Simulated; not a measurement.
# BH7NPSi: single point in a Gaussian basis in Python

Wanted for BH7NPSi: a single point in a Gaussian basis. SMILES: B[SiH](N)P.

All numbers are computed with the Python package of the program. Level of theory: wB97X/cc-pVTZ.

**1. Starting point**

Bond lengths: B1–Si2 1.874 Å, Si2–N3 1.789 Å, Si2–P4 2.212 Å, B1–H5 1.234 Å, B1–H6 1.218 Å, Si2–H7 1.501 Å, N3–H8 1.081 Å, N3–H9 1.101 Å, P4–H10 1.420 Å, P4–H11 1.532 Å. Angles (14 of 15 angles, heavy atoms first): B1–Si2–N3 109.0°, B1–Si2–P4 110.8°, N3–Si2–P4 110.3°, B1–Si2–H7 109.1°, N3–Si2–H7 110.6°, P4–Si2–H7 107.1°, Si2–B1–H5 121.6°, Si2–B1–H6 123.5°, Si2–N3–H8 103.5°, Si2–N3–H9 106.4°, Si2–P4–H10 93.5°, Si2–P4–H11 90.7°, H5–B1–H6 114.9°, H8–N3–H9 103.5°.

The script holds or builds the structure itself.

**2. Script**

bh7npsi.py

```python
'''Single point of BH7NPSi in a Gaussian basis.'''

import dft as az
from ase import Atoms


def main() -> None:
    atoms = Atoms(['B', 'Si', 'N', 'P', 'H', 'H', 'H', 'H', 'H', 'H', 'H'], positions=[
        [-0.6743, 1.4485, 0.0071],
        [0.4326, -0.049, 0.2192],
        [-0.2966, -1.1447, 1.4308],
        [0.7037, -1.1039, -1.7063],
        [-1.1972, 1.7172, -1.0781],
        [-0.9542, 2.2122, 0.9142],
        [1.7905, 0.4052, 0.6692],
        [0.4456, -1.9219, 1.5484],
        [-0.2627, -0.6097, 2.3928],
        [0.8883, 0.0986, -2.4381],
        [-0.8102, -1.1095, -1.9387],
    ])
    system = az.Crystal.molecule_from_ase(atoms)

    base = system.calculation()
    base = base.basis(gaussian='cc-pVTZ')
    base = base.functional(az.LibraryFunctional('wB97X'))
    out = base.run(threads=1, backend='cpu')
    rep = out.report

    print(f'E = {rep["free_energy_ev"]:.6f} eV = {rep["free_energy_ev"] / 27.211386246:.7f} Ha')
    print('converged:', rep['converged'], ' doubts:', rep['published_state_doubts'] or 'none')

    state = rep['mean_field']['state']
    print(f'mean field: {state["energy"]["hartree"]:.7f} Ha, <S^2> = {abs(state["spin_squared"]):.4f}, stability: {state.get("stability", {}).get("kind")}')


if __name__ == '__main__':
    main()
```

**3. Running it**

Started as:

```console
python bh7npsi.py
```

What it wrote:

```text
E = -19446.430516 eV = -714.6431402 Ha
converged: True  doubts: none
mean field: -714.6431402 Ha, <S^2> = 0.0000, stability: minimum
```

Run time: 22 s. Hardware: 1 thread of Arm Neoverse V1, shared host; peak memory 0.59 GiB.

Lines on the test bed's own set-up are left out of the output.

**4. Size and end state of the run**

From the engine's report, whether the script printed it or not:

```tsv
item	value
SCF cycles in all	17
orbitals	226
total energy (eV)	-19446.43052
```

**5. Again, from the shell**

Run from a file, the same calculation prints its log.

input.yaml

```yaml
crystal:
  periodic: [false, false, false]
  atoms:
    - { symbol: B, position_ang: [-0.6743, 1.4485, 0.0071] }
    - { symbol: Si, position_ang: [0.4326, -0.049, 0.2192] }
    - { symbol: "N", position_ang: [-0.2966, -1.1447, 1.4308] }
    - { symbol: P, position_ang: [0.7037, -1.1039, -1.7063] }
    - { symbol: H, position_ang: [-1.1972, 1.7172, -1.0781] }
    - { symbol: H, position_ang: [-0.9542, 2.2122, 0.9142] }
    - { symbol: H, position_ang: [1.7905, 0.4052, 0.6692] }
    - { symbol: H, position_ang: [0.4456, -1.9219, 1.5484] }
    - { symbol: H, position_ang: [-0.2627, -0.6097, 2.3928] }
    - { symbol: H, position_ang: [0.8883, 0.0986, -2.4381] }
    - { symbol: H, position_ang: [-0.8102, -1.1095, -1.9387] }
basis:
  gaussian: { orbitals: cc-pVTZ }
hamiltonian:
  xc: { name: wB97X }
```

Started as:

```console
dft run input.yaml --threads 1 --pin off --max-ram 4096MiB --backend cpu --events-out ev --progress --plain --runs-dir out
```

What it wrote, shortened:

```text
Warning: RAYON_NUM_THREADS=1 ignored (pool sized by the plan → 1); use --threads N
[...]
Functional definition: wB97X
[...]
      + exact_x_lr(omega)
[...]
      + integral(e_c_pw_opposite_spin*poly(b97_u_opposite, 1, cos1, cos2, cos3, cos4))
1356 factors; their error is unknown
310 factors; integrals over basis functions are off by at most 1.6e-5 eV
[...]
mean field -19446.43055391 eV, -714.6431415920 hartree, gradient 7.2e-5 eV, S^2 0.000000; 0 other end points of the search recorded, 0 dependent functions left out
reference -19446.43051641 eV, -714.6431402140 hartree; 24, 24 occupied and 202, 202 virtual orbitals, 1356 factors
Total energy: -19446.43051641 eV, -714.6431402140 hartree
```

It took 21 s on 1 thread of Arm Neoverse V1, shared host; peak memory 0.52 GiB.

Script and command line differ by 0.000 meV in the energy.

**6. Results**

| quantity | value |
| --- | --- |
| total energy | -19446.4305 eV |

In words: The run converged in 17 cycles with 226 orbitals. The geometry is a force-field or estimated start, not a minimum of this method, and the basis set is short of its limit.
